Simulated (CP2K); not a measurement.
# AlNH2F2 (SMILES [NH2][Al]([F])[F]): MNDO

What is the vertical ionisation energy of AlNH2F2 at MNDO? 

The results are computed with CP2K 2026.2.

2 further runs of the same task are left out: 1 that didn't finish, 1 set aside as unsound or not needed.

**1. The system as given**

The species is AlNH2F2 (6 atoms), meant as a singlet with charge 0. As SMILES, `[NH2][Al]([F])[F]`. The shape comes from GFN2-xTB, which is rough for such elements, and wasn't checked as a minimum.

Bond lengths: N1–Al2 1.761 Å, Al2–F3 1.644 Å, Al2–F4 1.644 Å, N1–H5 1.007 Å, N1–H6 1.007 Å. Angles: N1–Al2–F3 122.1°, N1–Al2–F4 121.9°, F3–Al2–F4 116.1°, Al2–N1–H5 124.8°, Al2–N1–H6 124.4°, H5–N1–H6 110.9°.

**2. Energy and forces at MNDO**

Input file molecule.xyz:

```xyz
6

N     -0.370380     0.895360    -0.148750
Al     0.298980    -0.711860     0.117750
F      1.474720    -0.994470     1.230890
F     -0.217980    -2.018960    -0.733990
H     -0.093620     1.723030     0.353550
H     -1.091720     1.106910    -0.819450
```

Input file calc.inp:

```
&GLOBAL
  PROJECT_NAME calc
  RUN_TYPE ENERGY_FORCE
  PRINT_LEVEL MEDIUM
&END GLOBAL

&FORCE_EVAL
  METHOD QUICKSTEP
  &DFT
    &QS
      METHOD MNDO
      EPS_DEFAULT 1.0E-10
      &SE
        &COULOMB
          CUTOFF [angstrom] 50
          RC_RANGE [angstrom] 0
        &END COULOMB
        &EXCHANGE
          CUTOFF [angstrom] 50
          RC_RANGE [angstrom] 0
        &END EXCHANGE
      &END SE
    &END QS
    &POISSON
      PERIODIC NONE
      POISSON_SOLVER ANALYTIC
    &END POISSON
    &SCF
      SCF_GUESS ATOMIC
      EPS_SCF 1.0E-06
      MAX_SCF 30
      &OT
        MINIMIZER DIIS
        PRECONDITIONER FULL_ALL
      &END OT
      &OUTER_SCF
        EPS_SCF 1.0E-06
        MAX_SCF 5
      &END OUTER_SCF
    &END SCF
    &PRINT
      &MOMENTS
        PERIODIC F
        REFERENCE COM
        MAX_MOMENT 1
      &END MOMENTS
      &MO_CUBES
        NLUMO 5
        NHOMO -1
        WRITE_CUBE F
      &END MO_CUBES
      &HIRSHFELD OFF
      &END HIRSHFELD
    &END PRINT
  &END DFT
  &SUBSYS
    &CELL
      ABC 12.6 13.7 12.1
      PERIODIC NONE
    &END CELL
    &TOPOLOGY
      COORD_FILE_NAME molecule.xyz
      COORD_FILE_FORMAT XYZ
      &CENTER_COORDINATES
      &END CENTER_COORDINATES
    &END TOPOLOGY
  &END SUBSYS
  &PRINT
    &FORCES ON
    &END FORCES
  &END PRINT
&END FORCE_EVAL
```

On the command line:

```bash
OMP_NUM_THREADS=1 cp2k.psmp calc.inp > calc.out
```

Log:

```text
CP2K| version string:                                       CP2K version 2026.2
[...]
 GLOBAL| Method name                                                        CP2K
[...]
 GLOBAL| Run type                                                   ENERGY_FORCE
[...]
                             - Atoms:                                          6
[...]
                             - Spherical basis functions:                     18
[...]
 Number of electrons:                                                         24
[...]
     1 OT DIIS     0.15E+00    0.0     0.39791160       -42.5598917590 -4.26E+01
[...]
    27 OT DIIS     0.15E+00    0.0     0.00000060       -45.8627642308 -1.69E-11
  *** SCF run converged in    27 steps ***
  Core-core repulsion energy [eV]:                           1223.00146140463335
  Core Hamiltonian energy [eV]:                             -2144.84881333216981
  Two-electron integral energy [eV]:                         -652.28386056010049
  Electronic energy [eV]:                                   -2470.99074361222029
  Total energy [eV]:                                        -1247.98928220758671
  Atomic reference energy [eV]:                              1238.73455125220494
  Heat of formation [kcal/mol]:                              -213.41918277709846
[...]
 SE_DIPOLE| Moment [Debye]          0.99171769      -2.36674417       0.37842940
 SE_DIPOLE| Derivative [a.u.]       0.00000000       0.00000000       0.00000000
 *** WARNING in qs_scf_post_se.F:140 :: Printing of MO cube files not ***
 *** implemented for Semi-Empirical method.                           ***
 ENERGY| Total FORCE_EVAL ( QS ) energy [hartree]            -45.862764230826457
 FORCES| Atomic forces [hartree/bohr]
 FORCES|   Atom     x               y               z               |f|
 FORCES|      1  4.58220361E-03 -1.23236591E-02  1.81873161E-03   1.32731665E-02
 FORCES|      2  1.27552133E-03 -3.22540085E-03  5.85749062E-04   3.51756553E-03
 FORCES|      3 -2.40841077E-02  6.99166856E-03 -2.25057398E-02   3.36962312E-02
 FORCES|      4  9.85984696E-03  2.74030562E-02  1.68027997E-02   3.36225839E-02
 FORCES|      5 -4.59821962E-03 -1.48735990E-02 -8.72796579E-03   1.78478278E-02
 FORCES|      6  1.29647554E-02 -3.97206576E-03  1.20264251E-02   1.81244887E-02
 FORCES| Sum    -1.17267307E-15 -9.43689571E-16  6.62664368E-16
 FORCES| Total atomic force                                       1.64463862E-15
[...]
```

Run time: 0.52 s. Hardware: 1 thread of Arm Neoverse V1, shared host.

**3. The doublet cation, same level**

molecule.xyz is that of step 2.

Input file gas.inp:

```
&global
 project gas
 run_type ENERGY_FORCE
 print_level MEDIUM
&end global

&force_eval
 method QUICKSTEP
 &dft
  charge 1
  multiplicity 2
  uks T
  ! Quickstep
  &qs
   method MNDO
   eps_default 1.0E-10
   &se
    &coulomb
     cutoff [angstrom] 50
     rc_range [angstrom] 0
    &end coulomb
    &exchange
     cutoff [angstrom] 50
     rc_range [angstrom] 0
    &end exchange
   &end se
  &end qs
  ! cluster boundary conditions
  &poisson
   periodic NONE
   poisson_solver ANALYTIC
  &end poisson
  &scf
   scf_guess ATOMIC
   eps_scf 1.0E-06
   max_scf 150
   added_mos 8
   &diagonalization
    algorithm STANDARD
   &end diagonalization
   &mixing
    method DIRECT_P_MIXING
    alpha 0.4
   &end mixing
  &end scf
  ! extra output
  &print
   &moments
    periodic F
    reference COM
    max_moment 1
   &end moments
   &mo ON
    energies T
    occupation_numbers T
    ndigits 6
    &each
     qs_scf 0
    &end each
    add_last NUMERIC
   &end mo
   &hirshfeld OFF
   &end hirshfeld
  &end print
 &end dft
 &subsys
  ! vacuum box
  &cell
   abc 12.6 13.7 12.1
   periodic NONE
  &end cell
  &topology
   coord_file_name molecule.xyz
   coord_file_format XYZ
   &center_coordinates
   &end center_coordinates
  &end topology
 &end subsys
 &print
  &forces ON
  &end forces
 &end print
&end force_eval
```

On the command line:

```bash
OMP_NUM_THREADS=1 cp2k.psmp -i gas.inp -o gas.out
```

Log:

```text
CP2K| version string:                                       CP2K version 2026.2
[...]
 GLOBAL| Method name                                                        CP2K
[...]
 GLOBAL| Run type                                                   ENERGY_FORCE
[...]
 *** WARNING in qs_environment.F:2191 :: More ADDED_MOs requested for beta ***
 *** spin than available.                                                  ***
 *** WARNING in qs_environment.F:2210 :: More added MOs requested than     ***
 *** available. The full set of unoccupied MOs will be used. Use           ***
 *** 'ADDED_MOS -1' to always use all available MOs and to get rid of this ***
[...]
                             - Atoms:                                          6
[...]
                             - Spherical basis functions:                     18
[...]
 Number of electrons:                                                         12
[...]
     1 P_Mix/Diag. 0.40E+00    0.0     0.35105784       -40.8369039169 -4.08E+01
[...]
    15 DIIS/Diag.  0.15E-06    0.0     0.00000018       -45.5057572971 -4.48E-12
  *** SCF run converged in    15 steps ***
  Core-core repulsion energy [eV]:                           1223.00146140463335
  Core Hamiltonian energy [eV]:                             -2096.64320131105069
  Two-electron integral energy [eV]:                         -729.26577917611246
  Electronic energy [eV]:                                   -2461.27609089910675
  Total energy [eV]:                                        -1238.27462949447340
  Atomic reference energy [eV]:                              1238.73455125220494
  Heat of formation [kcal/mol]:                                10.60604853341343
[...]
 SE_DIPOLE| Moment [Debye]          3.58359151      -8.59843874       1.41176113
 SE_DIPOLE| Derivative [a.u.]       0.00000000       0.00000000       0.00000000
 ENERGY| Total FORCE_EVAL ( QS ) energy [hartree]            -45.505757297092941
 FORCES| Atomic forces [hartree/bohr]
 FORCES|   Atom     x               y               z               |f|
 FORCES|      1 -1.63644303E-02  3.74083864E-02 -6.17335780E-03   4.12951849E-02
 FORCES|      2  4.48023465E-02 -1.07330017E-01  1.76894895E-02   1.17643108E-01
 FORCES|      3 -3.82178561E-02  1.81480748E-02 -3.38992834E-02   5.42136382E-02
 FORCES|      4  1.08552743E-02  4.77590966E-02  2.30416552E-02   5.41265754E-02
 FORCES|      5 -6.02309101E-04  1.96216275E-03 -4.05686078E-04   2.09223328E-03
 FORCES|      6 -4.73025333E-04  2.05229635E-03 -2.52817413E-04   2.12122369E-03
 FORCES| Sum    -5.89805982E-16  1.66533454E-16  5.55111512E-17
 FORCES| Total atomic force                                       6.15374663E-16
[...]
```

Wall time 0.32 s (1 thread of Arm Neoverse V1, shared host).

**4. What came out**

At MNDO:

| quantity | value |
| --- | --- |
| singlet AlNH2F2: total energy | -45.86276 Eh |
| singlet AlNH2F2: dipole moment | 2.59 D |
| singlet AlNH2F2: heat of formation at this unrelaxed shape | -213.4 kcal/mol |
| singlet AlNH2F2: largest force on an atom | 1.733 eV/Å |
| doublet cation: total energy | -45.50576 Eh |
| doublet cation: HOMO energy (highest over α and β) | -18.92 eV |
| doublet cation: LUMO energy (lowest over α and β) | -9.08 eV |
| doublet cation: heat of formation at this unrelaxed shape | 10.6 kcal/mol |
| doublet cation: largest force on an atom | 6.049 eV/Å |
| vertical ionisation energy (to the doublet cation) | 9.715 eV |

The vertical ionisation energy comes to 9.71 eV (224 kcal/mol). The largest force (singlet AlNH2F2) is 1.73 eV/Å: the shape isn't a stationary point for this species at this level.
